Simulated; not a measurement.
**CsBN2: properties of a relaxed candidate**

The task, for CsBN2: see whether it has a gap, which orbitals make up the states near it and how charge is shared.

Computed with an electronic-structure code (DFT PBE, scalar-relativistic, plane waves, PAW, unless a step's input says otherwise).

3 further runs of the same task are left out: 1 that didn't finish, 2 set aside as unsound or not needed.

## Step 1: The structure to begin with

The structure is tetragonal, space group P4/mmm (No. 123). The conventional cell has a = 3.229 Å, b = 3.229 Å, c = 5.415 Å, α = 90.00°, β = 90.00°, γ = 90.00°. Cs (site symmetry 4/mmm) has 8 N at 3.15 Å and 4 Cs at 3.23 Å and 8 B at 3.54 Å as nearest neighbours. B (site symmetry 4/mmm) is surrounded by 4 N at 1.61 Å. Around N (site symmetry mmm) lie 2 B at 1.61 Å.

As a file:

```
CELL_PARAMETERS angstrom
3.22941 0.00000 0.00000
0.00000 3.22941 0.00000
0.00000 0.00000 5.41470
ATOMIC_POSITIONS crystal
Cs 0.50000 0.50000 0.50000
B 0.00000 0.00000 0.00000
N 0.50000 0.00000 0.00000
N 0.00000 0.50000 0.00000
```

The cell was relaxed beforehand at this level, from a generated guess; it needn't be the stable form of this composition. At a tolerance of 0.05 Å it has space group P4/mmm (No. 123); it has 14.12 Å³/atom, an uncorrected energy of +0.82 eV/atom over the elements.

## Step 2: Electronic structure at the relaxed geometry

Contents of input.yaml:

```yaml
crystal:
  lattice:
    - [3.2294113352, 0.0, 0.0]
    - [0.0, 3.2294113352, 0.0]
    - [0.0, 0.0, 5.4146990143]
  atoms:
    - { symbol: Cs, position: [0.5, 0.5, 0.5] }
    - { symbol: B, position: [0.0, 0.0, 0.0] }
    - { symbol: "N", position: [0.5, 0.0, 0.0] }
    - { symbol: "N", position: [0.0, 0.5, 0.0] }
basis:
  ecutwfc: 420
kpoints:
  mp_grid: { grid: [14, 14, 10] }
  band_path:
    path:
      - [[0.0, 0.0, 0.0], [0.0, 0.5, 0.0], [0.5, 0.5, 0.0], [0.0, 0.0, 0.0], [0.0, 0.0, 0.5], [0.0, 0.5, 0.5], [0.5, 0.5, 0.5], [0.0, 0.0, 0.5]]
      - [[0.0, 0.5, 0.0], [0.0, 0.5, 0.5]]
      - [[0.5, 0.5, 0.0], [0.5, 0.5, 0.5]]
    npoints: 14
hamiltonian:
  xc: pbe
scf:
  occupations: { method: gaussian, width: 0.1 }
  n_extra_bands: 10
output:
  forces: true
  stress: true
  eigenvalues: true
  populations: true
  dos: { projected: true, de: 0.02, nscf_kmesh: { grid: [17, 17, 12] } }
  bader: true
  write_density: true
  write_potential: true
  elf: true
  volumetric_format: npy
```

On the command line:

```bash
$ dft run input.yaml --threads 1 --pin off --max-ram 2048MiB --backend cpu --events-out ev --progress --plain --runs-dir out
```

Standard output:

```text
Warning: RAYON_NUM_THREADS=1 ignored (pool sized by the plan → 1); use --threads N
scf.n_extra_bands = 10 over 11 filled bands (N_el = 22.0): the run solves 21 bands
Engine: dft, x86_64-unknown-linux-gnu
Pseudopotentials: kind: paw
Pseudopotential: Cs, paw, valence charge 9, recommended cutoff 420 eV (normal), Cs.paw
Pseudopotential: B, paw, valence charge 3, recommended cutoff 420 eV (normal), B.paw
Pseudopotential: N, paw, valence charge 5, recommended cutoff 420 eV (normal), N.paw
Functional definition: PBE
  parameter kappa = 0.804
  parameter beta = 0.06672455060314922
  exchange = pbe_x(kappa = kappa, mu = beta*pi^2/3)
  correlation = pbe_c(beta = beta)
Crystal: 4 atoms, lattice volume = 56.470 Å³
Basis set: ecut = 420 eV, 1107 PW (Γ), exchange–correlation on 48×48×80 points (8 copies of the dense FFT grid, shifted against one another)
Bands: 21, of which v1, the nominal top of the filled ones, is band 11 counted from 1 (10 counted from 0)
Symmetry: 16 space group operations
Space group: P4/mmm (ITA 123), of the structure as read, at distance tolerance 3.8e-5 Å
k-points: 216 of 1960
Non-local potential: Cs, projectors of the file, l = 0: 3, l = 1: 2, l = 2: 2, l = 3: 2
Non-local potential: B, projectors of the file, l = 0: 2, l = 1: 2, l = 2: 1
Non-local potential: N, projectors of the file, l = 0: 2, l = 1: 2, l = 2: 1
PAW form: soft (Blöchl's): semilocal exchange-correlation on the pseudo side does not see the compensation charge
PAW one-centre angular grid: Cs, 194 points (default); XC on 64 Gauss nodes
PAW one-centre angular grid: B, 110 points (default); XC on 64 Gauss nodes
PAW one-centre angular grid: N, 110 points (default); XC on 64 Gauss nodes
Initial density: superposition of atomic densities (neutral atoms: chi_scale 0, normalization atom), corrected by the library's trained network
Initial wavefunctions: pseudopotential atomic-orbital guess
Functional: x = pbe(κ = 0.804, μ = 0.2195149727645171), c = pbe(β = 0.06672455060314922)
SCF iter   1: F=—  HF=-6591.448607 eV  |F-HF|=—  |Δ(HF+E_count)|=         —  Δρ=1.03e-2  dr2=8.88e-2  ethr=1.77e-3  ⟨swp⟩=6.1  Hψ=26598  notcnv=0  defer=284
preconditioner: auto → Kerker (q_TF=auto, 2.332 Å⁻¹)  [metal: Δε(μ)=0.021 eV  Ē_g=14.108 eV  σ=0.100 eV  W_gap=0.12  n_scr=16 (ndim 8)  ℏωp=22.1 eV  f_vac=0.000  D(μ)=1.52/eV (n_scr^D=6)]
SCF iter   2: F=—  HF=-6591.434872 eV  |F-HF|=—  |Δ(HF+E_count)|=   1.37e-2  Δρ=5.18e-3  dr2=3.99e-2  ethr=4.04e-4  ⟨swp⟩=1.0  Hψ=6267  notcnv=0  defer=412
SCF iter   3: F=—  HF=-6591.424496 eV  |F-HF|=—  |Δ(HF+E_count)|=   1.04e-2  Δρ=1.54e-3  dr2=3.92e-3  ethr=1.81e-4  ⟨swp⟩=1.5  Hψ=4539  notcnv=0  defer=412
SCF iter   4: F=—  HF=-6591.423467 eV  |F-HF|=—  |Δ(HF+E_count)|=   1.03e-3  Δρ=3.55e-4  dr2=1.54e-4  ethr=1.78e-5  ⟨swp⟩=1.7  Hψ=6130  notcnv=0  defer=511
SCF iter   5: F=—  HF=-6591.423459 eV  |F-HF|=—  |Δ(HF+E_count)|=   7.36e-6  Δρ=1.15e-4  dr2=6.69e-6  ethr=6.99e-7  ⟨swp⟩=2.2  Hψ=5957  notcnv=0  defer=549
SCF iter   6: F=—  HF=-6591.423493 eV  |F-HF|=—  |Δ(HF+E_count)|=   3.32e-5  Δρ=2.85e-5  dr2=4.67e-7  ethr=3.04e-8  ⟨swp⟩=2.5  Hψ=6348  notcnv=0  defer=569
SCF iter   7: F=-6591.423493 eV  HF=-6591.423493 eV  |F-HF|=2.35e-8  |Δ(HF+E_count)|=   2.82e-7  Δρ=8.41e-6  dr2=6.57e-8  ethr=4.55e-10  ⟨swp⟩=14.4  Hψ=37191  notcnv=0
SCF 1 converged in 7 iterations: F = -6591.423493 eV  dr2 = 6.57e-8
NSCF: frozen V_eff on 129 k-points
NSCF: frozen V_eff on 315 k-points
SCF converged after 7 iterations
Free energy (F): -6591.423493 eV
Harris-Foulkes:  -6591.423493 eV  (|F-HF|=2.35e-8)
Internal energy: -6591.415488 eV  (E = F + TS)
E sigma→0 (E₀):  -6591.419491 eV
Entropy (-TS):   -0.008005 eV (-2.001 meV/atom)
Fermi energy:    9.467281 eV
--- Per-component energies (eV) ---
  E_band       = 9.312191
  E_kinetic    = 446.225917
  E_local      = -629.300571  (includes V_loc(G=0)·N_el)
  E_nonlocal   = 133.430495
  E_hartree    = 217.341560
  E_xc         = -325.582826
  E_vxc        = -316.154690  (∫ρ·V_xc dr)
  E_paw        = -5398.098315  (= ΣΔE_a)
  E_vpaw       = -59.567612  (= ΣTr[D̂ρ^β])
  E_aug_tail   = 0.000176  (compensation charges beyond the density's cutoff)
  E_ewald      = -1035.431925
  E_smearing   = -0.008005  (= −TS)
  E_closure    = -0.000000  (closes the sum)
  Σ components = -6591.423493   (vs F -6591.423493, Δ=0.00e0)
--- Forces (eV/Å), atoms counted from 1 ---
  atom   1  Cs     0.00000000     0.00000000     0.00000000
  atom   2  B     -0.00000000    -0.00000000     0.00000000
  atom   3  N      0.00000000     0.00000000     0.00000000
  atom   4  N      0.00000000     0.00000000     0.00000000
  max |Σ_I F_I| component: 7.94e-30 eV/Å
--- Stress (GPa, compression-positive) ---
       -0.005004       0.000000       0.000000
        0.000000      -0.005004       0.000000
        0.000000       0.000000      -0.014571
  P = ⅓ Tr σ = -0.0082 GPa (-0.082 kbar)
--- Band table (eV; the first three rows and the last of 216) ---
  k-point 0: bands = ["-13.6241", "-8.0992", "-1.4954", "-0.7772", "1.5687", "1.5687", "2.3965", "2.3965", "5.4601", "9.5111", "10.4626", "10.4626", "10.8008", "11.8681", "14.1741", "15.3239", "15.9019", "17.6944", "17.6944", "20.2411", "20.4529"]
  k-point 1: bands = ["-13.6212", "-8.1187", "-1.4950", "-0.6928", "1.5858", "1.5858", "2.3755", "2.3755", "5.3075", "9.4715", "10.4586", "10.4586", "10.8597", "11.9383", "14.0494", "15.4021", "16.1241", "17.7790", "17.7790", "20.1746", "20.3798"]
  k-point 2: bands = ["-13.6136", "-8.1691", "-1.4940", "-0.4584", "1.6356", "1.6356", "2.3157", "2.3157", "4.9074", "9.3753", "10.4482", "10.4482", "11.0165", "12.1160", "13.7038", "15.8074", "16.5541", "18.0191", "18.0191", "19.9885", "20.1889"]
  k-point 215: bands = ["-12.1629", "-5.1527", "-5.1527", "-1.4781", "-1.4781", "-1.3125", "0.7874", "4.6600", "7.8850", "7.8850", "8.0095", "10.5380", "12.5791", "12.6139", "13.8920", "13.8920", "16.4706", "16.6182", "19.8051", "19.8051", "21.9061"]
--- Löwdin populations: 4 sites ---
  site symbol       q [e]
     0     Cs      8.0425
     1      B      2.8910
     2      N      5.4009
     3      N      5.4009
  spilling = 0.012030 (of n_electrons = 22.000000)
--- Bader charges: 4 sites ---
  site symbol  charge [e]  shift [e]
     0     Cs      0.6854     0.0000
     1      B      1.9897     0.0004
     2      N     -1.3376     0.0002
     3      N     -1.3376     0.0002
  estimated error of the sums over rays = 3.6e-4 e
```

Wall time 75 s (1 thread of Intel Xeon Platinum 8259CL at 2.50GHz (Skylake/Cascade Lake), shared host); peak memory 0.58 GiB.

By site:

| atom | Löwdin electrons | Bader charge (e) | Bader volume (Å³) |
| --- | --- | --- | --- |
| Cs1 | 8.04 | +0.69 | 26.9 |
| B2 | 2.89 | +1.99 | 3.5 |
| N3 | 5.40 | -1.34 | 13.1 |
| N4 | 5.40 | -1.34 | 13.1 |

The Löwdin counts miss 0.26 of the 22 electrons, which the atomic orbitals do not span, so they are no charges.

From bands.tsv, the levels nearest the Fermi level at the path's corners, in eV from the Fermi level:

| point | band 8 | band 9 | band 10 | band 11 | band 12 | band 13 | band 14 | band 15 |
| --- | --- | --- | --- | --- | --- | --- | --- | --- |
| Γ | -7.07 | -4.01 | 0.04 | 0.99 | 0.99 | 1.33 | 2.40 | 4.71 |
| X | -4.55 | -4.36 | -1.35 | -1.19 | -1.09 | 3.91 | 4.41 | 6.09 |
| M | -5.65 | -2.36 | -2.36 | -0.05 | 0.37 | 1.07 | 3.15 | 6.29 |
| Γ | -7.07 | -4.01 | 0.04 | 0.99 | 0.99 | 1.33 | 2.40 | 4.71 |
| Z | -7.40 | -5.69 | -0.30 | 0.95 | 0.95 | 2.09 | 3.09 | 3.30 |
| R | -4.55 | -3.38 | -2.33 | -1.28 | -0.85 | 2.57 | 3.94 | 4.46 |
| A | -4.81 | -1.58 | -1.58 | -1.46 | 1.07 | 3.11 | 3.15 | 4.42 |
| Z | -7.40 | -5.69 | -0.30 | 0.95 | 0.95 | 2.09 | 3.09 | 3.30 |
| X | -4.55 | -4.36 | -1.35 | -1.19 | -1.09 | 3.91 | 4.41 | 6.09 |
| R | -4.55 | -3.38 | -2.33 | -1.28 | -0.85 | 2.57 | 3.94 | 4.46 |
| M | -5.65 | -2.36 | -2.36 | -0.05 | 0.37 | 1.07 | 3.15 | 6.29 |
| A | -4.81 | -1.58 | -1.58 | -1.46 | 1.07 | 3.11 | 3.15 | 4.42 |

Counts of states by energy window (eV from the Fermi level), total and by projection:

```csv
from,to,total,Cs 5p,B 2p,N 2p
-8,-7,1.67,0.86,0.23,0.50
-7,-6,0.44,0.03,0.12,0.25
-6,-5,0.42,0.01,0.06,0.27
-5,-4,1.50,0.10,0.27,0.97
-4,-3,1.59,0.07,0.32,1.08
-3,-2,0.96,0.01,0.08,0.77
-2,-1,1.89,0.03,0.04,1.71
-1,0,1.41,0.01,0.06,1.20
0,1,1.15,0.00,0.07,0.92
1,2,1.05,0.00,0.10,0.74
2,3,1.24,0.01,0.15,0.50
3,4,2.07,0.02,0.28,0.25
4,5,1.27,0.01,0.23,0.15
5,6,1.58,0.01,0.18,0.09
```

A further 12 or so states lie below the table's range.

Density in a lattice plane of the grid's cell (edges 3.23 and 3.23 Å, at 0.000 of the third edge), which holds B and N.

Values in e/Å³, 12 rows by 12 columns:
```
0.50 0.62 0.74 0.97 1.73 2.76 2.95 2.76 1.73 0.97 0.74 0.62
0.84 0.74 0.60 0.60 0.89 1.38 1.61 1.38 0.89 0.60 0.60 0.74
1.21 0.97 0.60 0.41 0.41 0.51 0.57 0.51 0.41 0.41 0.60 0.97
2.27 1.73 0.89 0.41 0.24 0.21 0.21 0.21 0.24 0.41 0.89 1.73
3.55 2.76 1.38 0.51 0.21 0.12 0.10 0.12 0.21 0.51 1.38 2.76
3.60 2.95 1.61 0.57 0.21 0.10 0.08 0.10 0.21 0.57 1.61 2.95
3.55 2.76 1.38 0.51 0.21 0.12 0.10 0.12 0.21 0.51 1.38 2.76
2.27 1.73 0.89 0.41 0.24 0.21 0.21 0.21 0.24 0.41 0.89 1.73
1.21 0.97 0.60 0.41 0.41 0.51 0.57 0.51 0.41 0.41 0.60 0.97
0.84 0.74 0.60 0.60 0.89 1.38 1.61 1.38 0.89 0.60 0.60 0.74
0.50 0.62 0.74 0.97 1.73 2.76 2.95 2.76 1.73 0.97 0.74 0.62
0.20 0.50 0.84 1.21 2.27 3.55 3.60 3.55 2.27 1.21 0.84 0.50
```
Columns run along the first of these edges and rows up along the second, over one cell in 12 and 12 even steps from the bottom left corner. Atoms in the plane (fractional): B at (0.00, 0.00), N at (0.50, 0.00), N at (0.00, 0.50).

ELF in the same plane.

Ten even steps from ' ' (0.01) to '@' (0.85):
```
    ..--**%%@@@@@@%%++::::::++%%@@@@@@%%**--..  
..::::--++**%%@@@@%%##++==++##%%@@@@%%**++--::::
++++++====++**##%%%%%%######%%%%%%##**++====++++
%%%%##++========**##############**========++##%%
@@@@%%##++--::::==++****##****++==::::--++##%%@@
@@@@@@%%**==--::::::--======--::::::--==**%%@@@@
@@@@@@%%%%**==::......::::::......::==**%%%%@@@@
++**##%%%%##++--::..............::--++##%%%%##**
::--==**####**==--..          ..--==**####**==--
  ..--**######++--..          ..--++######**--..
::--==**####**==--..          ..--==**####**==--
++**##%%%%##++--::..............::--++##%%%%##**
@@@@@@%%%%**==::......::::::......::==**%%%%@@@@
@@@@@@%%**==--::::::--======--::::::--==**%%@@@@
@@@@%%##++--::::==++****##****++==::::--++##%%@@
%%%%##++========**##############**========++##%%
++++++====++**##%%%%%%######%%%%%%##**++====++++
..::::--++**%%@@@@%%##++==++##%%@@@@%%**++--::::
    ..--**%%@@@@@@%%++::::::++%%@@@@@@%%**--..  
    ..--**%%@@@@@@##==..  ..==##@@@@@@%%**--..  
```
Columns run along the first of these edges and rows up along the second, over one cell in 24 and 20 even steps from the bottom left corner. Atoms in the plane (fractional): B at (0.00, 0.00), N at (0.50, 0.00), N at (0.00, 0.50).

Both are smooth fields of the valence electrons: close to the nuclei they are not physical.

Maxima of ELF outside the ion cores: 0.88 beside N, off the lines to its neighbours, 0.6 Å from N; 0.86 on the N–B line, 0.7 Å from N.

## Step 3: The same system, input altered

Contents of input.yaml:

```yaml
crystal:
  lattice:
    - [3.2294113352, 0.0, 0.0]
    - [0.0, 3.2294113352, 0.0]
    - [0.0, 0.0, 5.4146990143]
  atoms:
    - { symbol: Cs, position: [0.5, 0.5, 0.5] }
    - { symbol: B, position: [0.0, 0.0, 0.0] }
    - { symbol: "N", position: [0.5, 0.0, 0.0] }
    - { symbol: "N", position: [0.0, 0.5, 0.0] }
basis:
  ecutwfc: 420
kpoints:
  mp_grid: { grid: [14, 14, 10] }
hamiltonian:
  xc: b3-lyp
scf:
  occupations: { method: gaussian, width: 0.1 }
  max_iter: 100
output:
  forces: true
  eigenvalues: true
  stress: true
```

On the command line:

```bash
$ dft run input.yaml --threads 1 --pin off --max-ram 2048MiB --backend cpu --events-out ev --progress --plain --runs-dir out
```

Standard output:

```text
Error: YAML parse error: error: line 16 column 7: hamiltonian.xc: unknown variant `b3-lyp`, expected one of `lda`, `lda-pw`, `pw92`, `pbe`, `pbesol`, `rpbe`, `revpbe`, `blyp`, `pbe0`, `revpbe0`, `b3lyp`, `b3lyp5`, `hse06`, `wpbeh`, `hiss`, `lc_wpbe`, `cam_b3lyp`, `hf`, `r2scan`, `r2scanh`, `r2scan0`, `r2scan50`
  --> <input>:16:7
   |
14 |   mp_grid: { grid: [14, 14, 10] }
15 | hamiltonian:
16 |   xc: b3-lyp
   |       ^ hamiltonian.xc: unknown variant `b3-lyp`, expected one of `lda`, `lda-pw`, `pw92`, `pbe`, `pbesol`, `rpbe`, `revpbe`, `blyp`, `pbe0`, `revpbe0`, `b3lyp`, `b3lyp5`, `hse06`, `wpbeh`, `hiss`, `lc_wpbe`, `cam_b3lyp`, `hf`, `r2scan`, `r2scanh`, `r2scan0`, `r2scan50`
17 | scf:
18 |   occupations: { method: gaussian, width: 0.1 }
   |
```

It took 0.03 s on 1 thread of Intel Xeon Platinum 8259CL at 2.50GHz (Skylake/Cascade Lake), shared host; peak memory 0.03 GiB.

## Step 4: Why it ended so

The program refused the input before any cycle. It says: «line 16 column 7: hamiltonian.xc: unknown variant `b3-lyp`, expected one of `lda`, `lda-pw`, `pw92`, `pbe`, `pbesol`, `rpbe`, `revpbe`, `blyp`, ...»

Look at the input: hamiltonian.xc is b3-lyp. No functional of that name is defined in this program.


## Step 5: Results

```
                 quantity                         value
                      gap                  none (metal)
states at the Fermi level          0.89 per eV per cell
            Bader charges  Cs +0.69, B +1.99, N -1.34 e
```

What this shows: Bands cross the Fermi level: a metal at this level of theory. Of the projected weight within 0.25 eV of the Fermi level, the largest part is N 2p (90 %). Charge transfer between the atoms is strong (Bader charges up to 2.0 e). Spin polarisation is off in the runs that give these values; a magnetic solution could lie lower.
